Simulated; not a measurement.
# Si3WN: what a guessed cell relaxes into, part 2 of 2

Aim: relax a trial structure of Si3WN and see where it ends.

DFT PBE, scalar-relativistic, plane waves, PAW. The steps go on from the part before.

## (5) Summary of results

This closing draws on all 2 parts. Changes of volume or cell count from the first structure of part 1.

| quantity | value |
| --- | --- |
| symmetry at the end (tolerance 0.05 Å) | space group Pm-3m (No. 221) |
| conventional cell | a = 4.761 Å, b = 4.761 Å, c = 4.761 Å, α = 90.00°, β = 90.00°, γ = 90.00° |
| volume | 21.58 Å³/atom |
| energy over the elements (uncorrected; H, N, O, F and Cl as molecules) | +1.46 eV/atom |
| gap on the mesh | none (metal) |
| total moment | 2.96 μB/cell |

**Reading.** The symmetry goes from space group P4/mmm (No. 123) to space group Pm-3m (No. 221), and the volume per atom grows by 20.9 % from the first guess. With a positive formation energy it can't be a ground state. No finished test with a distortion of lower symmetry is shown, so the end may be a saddle point. The runs treat W without spin-orbit coupling. Other magnetic orders were not searched.

Wall times with 5 atoms in the input, where recorded: PBE single point (2 runs), 4.2 to 9.8 s each; PBE cell relaxation (2 runs), 50 to 66 s each. They ran on one thread of Intel Xeon Platinum 8259CL (Skylake/Cascade Lake). The times give a sense of scale, and aren't a controlled comparison. The hosts were shared, and the program was a development build.
